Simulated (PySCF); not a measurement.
# C₇H₅NSe: NMR shieldings, part 2 of 2

PySCF 2.14.0. Atoms count from 0. Earlier steps stand in the parts before.

### 6 NMR shieldings: BHandHLYP/pcJ-1 Se:dyall-v2z (BHandHLYP), spin–orbit

Job settings and geometry (Å):

```
{"job": {"kind": "hnmr", "xc": "BHandHLYP", "basis": {"default": "pcJ-1", "Se": "dyall-v2z"}, "rel": "so"}, "charge": 0, "multiplicity": 1}
N      3.833345     0.304684     1.743656
C      3.256651    -0.049993     0.799087
Se     2.410167    -0.622837    -0.727436
C      0.608465    -0.255980    -0.156967
C     -0.157590    -1.283119     0.396452
C     -1.474606    -1.025380     0.773435
C     -2.016369     0.247241     0.598129
C     -1.245076     1.267327     0.041924
C      0.071118     1.018784    -0.342739
H      0.276963    -2.274958     0.536378
H     -2.078289    -1.824403     1.209751
H     -3.048217     0.445609     0.897096
H     -1.669120     2.264607    -0.095515
H      0.681541     1.811366    -0.780163
```

With the program's defaults for keys left out, this is: BHandHLYP/pcJ-1 Se:dyall-v2z GIAO NMR shielding, X2C with spin-orbit coupling, screened-nuclear two-electron part, Gaussian nuclei, gas phase.

Output:

```text
spin-free SCF
coarse grid: 61072 points
cycle   1  E = -2754.2160957125  dE =  1.655e+00  |g| = 5.282e-01  |ddm| = 3.876e+00
cycle   2  E = -2754.1303045111  dE =  8.579e-02  |g| = 8.627e-01  |ddm| = 1.008e+00
cycle   3  E = -2754.2912249373  dE = -1.609e-01  |g| = 6.596e-02  |ddm| = 5.978e-01
cycle   4  E = -2754.2921969910  dE = -9.721e-04  |g| = 3.972e-02  |ddm| = 8.769e-02
cycle   5  E = -2754.2925271833  dE = -3.302e-04  |g| = 7.013e-03  |ddm| = 3.351e-02
cycle   6  E = -2754.2925353651  dE = -8.182e-06  |g| = 3.627e-03  |ddm| = 8.690e-03
cycle   7  E = -2754.2925383278  dE = -2.963e-06  |g| = 1.349e-03  |ddm| = 4.038e-03
final grid: 129384 points
cycle   8  E = -2754.2926193191  dE =  3.712e-07  |g| = 1.897e-03  |ddm| = 3.397e-03
cycle   9  E = -2754.2926179532  dE =  1.366e-06  |g| = 3.037e-03  |ddm| = 4.323e-03
cycle  10  E = -2754.2926202536  dE = -2.300e-06  |g| = 2.393e-04  |ddm| = 2.587e-03
cycle  11  E = -2754.2926202657  dE = -1.211e-08  |g| = 5.965e-05  |ddm| = 1.724e-04
cycle  12  E = -2754.2926202673  dE = -1.592e-09  |g| = 2.482e-05  |ddm| = 8.184e-05
converged SCF energy = -2754.2926202673
two-component SCF
cycle   1  E = -2754.2373375559  dE = -2.754e+03  |FDS-SDF| = 1.944e+01
cycle   2  E = -2754.3565406172  dE = -1.192e-01  |FDS-SDF| = 1.708e-01
cycle   3  E = -2754.3568492697  dE = -3.087e-04  |FDS-SDF| = 9.875e-03
cycle   4  E = -2754.3568802276  dE = -3.096e-05  |FDS-SDF| = 2.914e-03
cycle   5  E = -2754.3568901991  dE = -9.972e-06  |FDS-SDF| = 1.685e-03
cycle   6  E = -2754.3568924853  dE = -2.286e-06  |FDS-SDF| = 7.750e-04
cycle   7  E = -2754.3568933589  dE = -8.736e-07  |FDS-SDF| = 1.667e-04
cycle   8  E = -2754.3568933903  dE = -3.138e-08  |FDS-SDF| = 1.336e-04
cycle   9  E = -2754.3568933998  dE = -9.483e-09  |FDS-SDF| = 3.523e-05
converged, E = -2754.3568933998

Field gradients (au) and densities at the nuclei (bohr^-3)
atom        Vxx        Vyy        Vzz        centre      nuclear mean
  0 N      0.3043     0.6755    -0.9798        205.308        205.303
  1 C      0.1114     0.1783    -0.2898        126.146        126.144
  2 Se     1.3033     6.1679    -7.4713      36583.870      36535.641
  3 C      0.1141     0.1865    -0.3006        125.829        125.827
  4 C     -0.1414    -0.1974     0.3388        125.836        125.833
  5 C     -0.1357    -0.1870     0.3227        125.816        125.814
  6 C     -0.1502    -0.2068     0.3570        125.826        125.824
  7 C     -0.1366    -0.1871     0.3236        125.816        125.814
  8 C     -0.1419    -0.1974     0.3393        125.836        125.834
  9 H     -0.1331    -0.1572     0.2903          0.478          0.478
 10 H     -0.1344    -0.1584     0.2927          0.480          0.480
 11 H     -0.1352    -0.1571     0.2923          0.480          0.480
 12 H     -0.1343    -0.1583     0.2926          0.480          0.480
 13 H     -0.1330    -0.1572     0.2902          0.478          0.478
without picture change
  2 Se                          -7.7132                     58314.554

Core orbital energies (eV)
atom   shell        mean    spread
  2 Se 1s       -12616.275   0.000
  2 Se 2s        -1651.880   0.000
  2 Se 3s         -232.722   0.000
  2 Se 4s          -23.729   0.000
  2 Se 2p1/2     -1479.058   0.000
  2 Se 2p3/2     -1437.108   0.058
  2 Se 3p1/2      -172.781   0.000
  2 Se 3p3/2      -166.686   0.226
  2 Se 3d3/2       -63.280   0.303
  2 Se 3d5/2       -62.344   0.391

Shielding tensors (ppm)
atom      isotropic    diamagn.    paramagn.     s11        s22        s33       span
  0 N       -95.69      337.28     -432.97    -284.89    -255.87     253.68     538.58
  1 C        79.80      259.52     -179.71     -42.27     -18.13     299.81     342.08
  2 Se     1761.53     2872.13    -1110.60    1239.58    1835.21    2209.81     970.22
  3 C        55.74      255.92     -200.19     -55.95      46.44     176.72     232.66
  4 C        37.49      251.08     -213.60     -73.17      33.09     152.54     225.71
  5 C        47.99      254.12     -206.13     -67.00      35.61     175.34     242.34
  6 C        44.82      253.64     -208.82     -73.56      28.25     179.78     253.34
  7 C        47.77      254.13     -206.36     -67.52      35.43     175.39     242.91
  8 C        36.85      251.25     -214.40     -73.83      31.48     152.91     226.74
  9 H        23.37       30.75       -7.38      18.37      22.43      29.32      10.95
 10 H        23.90       29.74       -5.84      20.23      24.73      26.74       6.52
 11 H        23.81       29.44       -5.63      20.35      24.77      26.32       5.97
 12 H        23.88       30.13       -6.25      20.21      24.67      26.77       6.55
 13 H        23.33       31.11       -7.78      18.31      22.26      29.41      11.09
```

Wall time 5.6 min (1 thread of Intel Xeon 6975P-C, shared host); peak memory 2.1 GiB.

From this job:

| quantity | value |
| --- | --- |
| energy from spin-orbit coupling | -0.0643 Eh |

### 7 Shieldings side by side

| run | Se2 | N0 | C1 | C6 | C3 | C8 | C4 | time |
| --- | --- | --- | --- | --- | --- | --- | --- | --- |
| step 3, PBE0/pcJ-1 Se:dyall-v2z (PBE0), spin–orbit | 1740.1 | -90.3 | 81.5 | 46.8 | 56.7 | 38.7 | 39.3 | 4.8 min |
| step 4, KT2/pcJ-1 Se:dyall-v2z (KT2), spin–orbit | 1712.9 | -67.4 | 97.0 | 60.1 | 67.1 | 50.9 | 51.5 | 2.3 min |
| step 5, B3LYP/pcJ-1 Se:dyall-v2z (B3LYP), spin–orbit | 1664.7 | -93.6 | 78.0 | 42.1 | 49.7 | 33.6 | 34.3 | 4.6 min |
| step 6, BHandHLYP/pcJ-1 Se:dyall-v2z (BHandHLYP), spin–orbit | 1761.5 | -95.7 | 79.8 | 44.8 | 55.7 | 36.9 | 37.5 | 5.6 min |

### 8 Outcome

The summary covers parts 1 to 2.

| quantity | value |
| --- | --- |
| point group | C1 |
| rotational constants (main isotopes) | 2.47, 0.70, 0.67 GHz |
| energy from spin-orbit coupling (step 3, PBE0/pcJ-1 Se:dyall-v2z (PBE0), spin–orbit) | -0.0644 Eh |
| shieldings (step 3, PBE0/pcJ-1 Se:dyall-v2z (PBE0), spin–orbit) | N0 -90.3, C1 81.5, Se2 1740.1, C3 56.7, C4 39.3, C5 48.6, C6 46.8, C7 48.4, C8 38.7 ppm |
| energy from spin-orbit coupling (step 4, KT2/pcJ-1 Se:dyall-v2z (KT2), spin–orbit) | -0.0646 Eh |
| shieldings (step 4, KT2/pcJ-1 Se:dyall-v2z (KT2), spin–orbit) | N0 -67.4, C1 97.0, Se2 1712.9, C3 67.1, C4 51.5, C5 60.6, C6 60.1, C7 60.4, C8 50.9 ppm |
| energy from spin-orbit coupling (step 5, B3LYP/pcJ-1 Se:dyall-v2z (B3LYP), spin–orbit) | -0.0645 Eh |
| shieldings (step 5, B3LYP/pcJ-1 Se:dyall-v2z (B3LYP), spin–orbit) | N0 -93.6, C1 78.0, Se2 1664.7, C3 49.7, C4 34.3, C5 43.7, C6 42.1, C7 43.5, C8 33.6 ppm |
| energy from spin-orbit coupling (step 6, BHandHLYP/pcJ-1 Se:dyall-v2z (BHandHLYP), spin–orbit) | -0.0643 Eh |
| shieldings (step 6, BHandHLYP/pcJ-1 Se:dyall-v2z (BHandHLYP), spin–orbit) | N0 -95.7, C1 79.8, Se2 1761.5, C3 55.7, C4 37.5, C5 48.0, C6 44.8, C7 47.8, C8 36.9 ppm |

Over 5 steps the energy fell by 0.086 eV; of the close pairs, C7–C8 changed most, 1.361 to 1.394 Å. No frequency check was run at this level, so the end point may be a saddle. In step 3, Se2 has the widest tensor, 937 ppm. Se2 moves most between the runs, by 97 ppm; the labels say what changes from run to run.
